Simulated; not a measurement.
# LaZr: the cost of one run

Computed with the Python package of the program. Level of theory: DFT PBE, plane waves, PAW.

### Step 1. The system

LaZr P4/mmm: The structure is tetragonal, space group P4/mmm (No. 123). Conventional cell: a = 3.740 Å, b = 3.740 Å, c = 5.049 Å, α = 90.00°, β = 90.00°, γ = 90.00°. La (site symmetry 4/mmm) has 8 Zr at 3.66 Å and 4 La at 3.74 Å as nearest neighbours. Zr (site symmetry 4/mmm) is surrounded by 8 La at 3.66 Å and 4 Zr at 3.74 Å.

LaNb P4/mmm: Symmetry: P4/mmm, No. 123, tetragonal system. The conventional cell has a = 3.630 Å, b = 3.630 Å, c = 4.901 Å, α = 90.00°, β = 90.00°, γ = 90.00°. La (site symmetry 4/mmm) has 8 Nb at 3.55 Å and 4 La at 3.63 Å as nearest neighbours. Nb (site symmetry 4/mmm) is surrounded by 8 La at 3.55 Å and 4 Nb at 3.63 Å.

LaPd P4/mmm: The structure is tetragonal, space group P4/mmm (No. 123). The conventional cell has a = 3.390 Å, b = 3.390 Å, c = 4.577 Å, α = 90.00°, β = 90.00°, γ = 90.00°. La (site symmetry 4/mmm) is surrounded by 8 Pd at 3.31 Å and 4 La at 3.39 Å. Pd (site symmetry 4/mmm) is surrounded by 8 La at 3.31 Å and 4 Pd at 3.39 Å.

No structure file is read: the coordinates are typed or built in the script.

### Step 2. The script

run_series.py reads:

```python
# -*- coding: utf-8 -*-
import warnings

import dft as az
import numpy as np

SETTINGS = {
    "functional": "pbe",
    "cutoff_ev": 520,
    "kspacing": 0.27,
    "filling": "fermi_dirac",
    "sigma": 0.1,
}


def cuau(first, second, a):
    return (
        az.Lattice.from_parameters(a, a, 1.35 * a, alpha=90, beta=90, gamma=90)
        .space_group(123)
        .atom(first, (0, 0, 0))
        .atom(second, (0.5, 0.5, 0.5))
    )


def compute(name, crystal, relax=True):
    calc = crystal.calculation()
    calc = calc.functional(SETTINGS["functional"])
    calc = calc.basis(SETTINGS["cutoff_ev"])
    calc = calc.kpoints(spacing=SETTINGS["kspacing"])
    calc = calc.occupations(SETTINGS["filling"], width=SETTINGS["sigma"])
    calc = calc.stress()
    calc = calc.band_table()
    if relax:
        calc = calc.relax(force_tolerance=0.01, cell=True)
    return calc.run(threads=1, backend="cpu")

def bulk_modulus(name, outcome, step=0.015):
    # B = -V dP/dV from the pressures of two uniformly scaled cells, atoms held at their fractions
    pressure = []
    for factor in (1 - step, 1.0, 1 + step):
        cell = az.Crystal(lattice=az.Lattice.of(outcome.lattice.cell_ang * factor ** (1 / 3)))
        for site in outcome.report["lattice"]["sites"]:
            cell = cell.atom(site["symbol"], site["position_frac"])
        pressure.append(np.trace(compute(name, cell, relax=False).report["stress_gpa"]) / 3)
    slope, bend = (pressure[0] - pressure[2]) / (2 * step), abs(pressure[0] + pressure[2] - 2 * pressure[1])
    # a jump of mesh or basis between the cells shows as a kink: no modulus then
    return float(slope) if bend < 12 * step**2 * abs(slope) + 0.15 and abs(pressure[1]) < 1.5 else float("nan")


def volume_per_atom(outcome):
    return abs(np.linalg.det(outcome.lattice.cell_ang)) / len(outcome.lattice.sites)


def main():
    warnings.simplefilter("ignore", az.DeckWarning)

    phases = {}
    phases["LaZr"] = cuau("La", "Zr", 3.74)
    phases["LaNb"] = cuau("La", "Nb", 3.63)
    phases["LaPd"] = cuau("La", "Pd", 3.39)

    done = {name: compute(name, crystal) for name, crystal in phases.items()}

    rows = [(name, float(np.linalg.norm(o.lattice.cell_ang[0])), volume_per_atom(o), bulk_modulus(name, o)) for name, o in done.items()]
    print("| compound | a (A) | V (A^3/atom) | B (GPa) |")
    print("| --- | --- | --- | --- |")
    for row in rows:
        print(f"| {row[0]} | {row[1]:.3f} | {row[2]:.3f} | {row[3]:.0f} |")


if __name__ == "__main__":
    main()
```

### Step 3. The input behind the calls

The package turns the script's settings into the engine's input (first run):

```yaml
crystal:
  lattice:
    a: 3.74
    b: 3.74
    c: 5.049
    alpha: 90.0
    beta: 90.0
    gamma: 90.0
  space_group: 123
  atoms:
    - { symbol: La, position: [0.0, 0.0, 0.0] }
    - { symbol: Zr, position: [0.5, 0.5, 0.5] }
basis:
  ecutwfc: 520.0
kpoints:
  mp_grid:
    kspacing: 0.27
hamiltonian:
  xc: pbe
scf:
  occupations:
    method: fermi_dirac
    width: 0.1
relax:
  f_tol: 0.01
  cell: {}
output:
  stress: true
  eigenvalues: true
```

### Step 4. Running it

The run is started by

```
$ python run_series.py
```

**Question.** How long does this script take on 1 thread of Arm Neoverse V1, shared host, and how much memory does it need?

About 1.8 min, with a peak of 0.48 GiB.
